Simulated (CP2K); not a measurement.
Settings test, CP2K on BaCaS₂

Simulated with CP2K 2026.2. This is a test of settings. The cell was built from a prototype and was relaxed with r2SCAN in plane waves (unnamed code). It may be hypothetical. All runs are without spin polarisation.

It is trigonal, R-3m (No. 166); a = 4.275 Å, c = 21.125 Å in the conventional setting, 27.86 Å³ an atom. Ca is surrounded by 6 S at 2.92 Å; Ba is surrounded by 6 S at 3.15 Å; S is surrounded by 3 Ca at 2.92 Å and 3 Ba at 3.15 Å.

The base run uses PBE in the DZVP-MOLOPT-SR basis.

```
&GLOBAL
 PROJECT run
 RUN_TYPE ENERGY_FORCE
 PRINT_LEVEL LOW
&END GLOBAL
&FORCE_EVAL
 METHOD QS
 STRESS_TENSOR ANALYTICAL
 &DFT
  BASIS_SET_FILE_NAME BASIS_MOLOPT
  POTENTIAL_FILE_NAME GTH_POTENTIALS
  &QS
   EXTRAPOLATION USE_GUESS
  &END QS
  &MGRID
   CUTOFF 500
   REL_CUTOFF 50
  &END MGRID
  &XC
   &XC_FUNCTIONAL PBE
   &END XC_FUNCTIONAL
  &END XC
  &KPOINTS
   SCHEME MONKHORST-PACK 5 5 5
   SYMMETRY F
   FULL_GRID F
  &END KPOINTS
  &SCF
   ADDED_MOS 10
   EPS_SCF 1e-6
   MAX_SCF 80
   &DIAGONALIZATION
   &END DIAGONALIZATION
   &MIXING
    METHOD BROYDEN_MIXING
    ALPHA 0.3
   &END MIXING
   &SMEAR
    METHOD FERMI_DIRAC
    ELECTRONIC_TEMPERATURE [K] 232
   &END SMEAR
   &PRINT
    &ITERATION_INFO
    &END ITERATION_INFO
   &END PRINT
  &END SCF
  &PRINT
   &BAND_STRUCTURE
    FILE_NAME bands.bs
    ADDED_MOS 6
    &KPOINT_SET
     UNITS B_VECTOR
     SPECIAL_POINT 0.00000000 0.00000000 0.00000000
     NPOINTS 0
    &END KPOINT_SET
    &KPOINT_SET
     UNITS B_VECTOR
     SPECIAL_POINT 0.50000000 0.50000000 0.50000000
     NPOINTS 0
    &END KPOINT_SET
    &KPOINT_SET
     UNITS B_VECTOR
     SPECIAL_POINT 0.81286078 0.18713922 0.50000000
     NPOINTS 0
    &END KPOINT_SET
    &KPOINT_SET
     UNITS B_VECTOR
     SPECIAL_POINT 0.50000000 -0.18713922 0.18713922
     NPOINTS 0
    &END KPOINT_SET
    &KPOINT_SET
     UNITS B_VECTOR
     SPECIAL_POINT 0.50000000 0.00000000 0.00000000
     NPOINTS 0
    &END KPOINT_SET
    &KPOINT_SET
     UNITS B_VECTOR
     SPECIAL_POINT 0.34356961 -0.34356961 0.00000000
     NPOINTS 0
    &END KPOINT_SET
    &KPOINT_SET
     UNITS B_VECTOR
     SPECIAL_POINT 0.65643039 0.00000000 0.34356961
     NPOINTS 0
    &END KPOINT_SET
    &KPOINT_SET
     UNITS B_VECTOR
     SPECIAL_POINT 0.50000000 0.00000000 0.50000000
     NPOINTS 0
    &END KPOINT_SET
    &KPOINT_SET
     UNITS B_VECTOR
     SPECIAL_POINT 0.00000000 0.50000000 0.50000000
     NPOINTS 0
    &END KPOINT_SET
   &END BAND_STRUCTURE
  &END PRINT
 &END DFT
 &SUBSYS
  &CELL
   A 7.46180166 0.00000000 0.00000000
   B 6.23734871 4.09560314 0.00000000
   C 6.23734871 1.86476564 3.64645227
  &END CELL
  &COORD
   SCALED
   Ca 1.00000000 -0.00000000 0.00000000
   Ba 0.50000000 0.50000000 0.50000000
   S 0.25909014 0.25909014 0.25909014
   S 0.74090986 0.74090986 0.74090986
  &END COORD
  &KIND Ca
   BASIS_SET DZVP-MOLOPT-SR-GTH
   POTENTIAL GTH-PBE
  &END KIND
  &KIND Ba
   BASIS_SET DZVP-MOLOPT-SR-GTH
   POTENTIAL GTH-PBE
  &END KIND
  &KIND S
   BASIS_SET DZVP-MOLOPT-SR-GTH
   POTENTIAL GTH-PBE
  &END KIND
 &END SUBSYS
 &PRINT
  &STRESS_TENSOR
  &END STRESS_TENSOR
  &FORCES
  &END FORCES
 &END PRINT
&END FORCE_EVAL
```

Command: `cp2k.psmp -i run.inp`. It took 31 s on 2 threads of Arm Neoverse V2, with other jobs on the host, peak memory 0.85 GiB.

It converged with a gap of 2.28 eV and a pressure of 1.20 GPa (positive in compression). Pressures on CP2K's grid carry noise of some tenths of a GPa.

Each further run moved one setting: KPOINTS (Monkhorst-Pack mesh); XC_FUNCTIONAL (functional, with the PBE potentials kept); CUTOFF (density grid cutoff in Ry); ALPHA (mixing weight). Changes are from the base run, which isn't itself converged in every setting; energies of another Hamiltonian, functional, basis or charge aren't compared, and those at a high electronic temperature are mostly its entropy term. CP2K's gap is over the listed points.

```tsv
setting	how it ended	gap change (eV)	energy change (meV/atom)	pressure change (GPa)	time (s)
KPOINTS = 2x2x2	converged	-0.07	66.8	0.28	28
XC_FUNCTIONAL = BP	converged	-0.01	–	0.06	27
CUTOFF = 280	converged	0.00	-0.1	0.00	20
ALPHA = 0.05	converged	0.00	0.0	0.00	40
KPOINTS = 3x3x3	converged	-0.02	8.9	0.08	26
KPOINTS = 1x1x1 (poor on purpose)	converged	-0.62	1312.6	8.22	25
```

CUTOFF = 280 changes nothing that matters here. ALPHA = 0.05 changes nothing that matters here.

Spin-orbit coupling is left out.
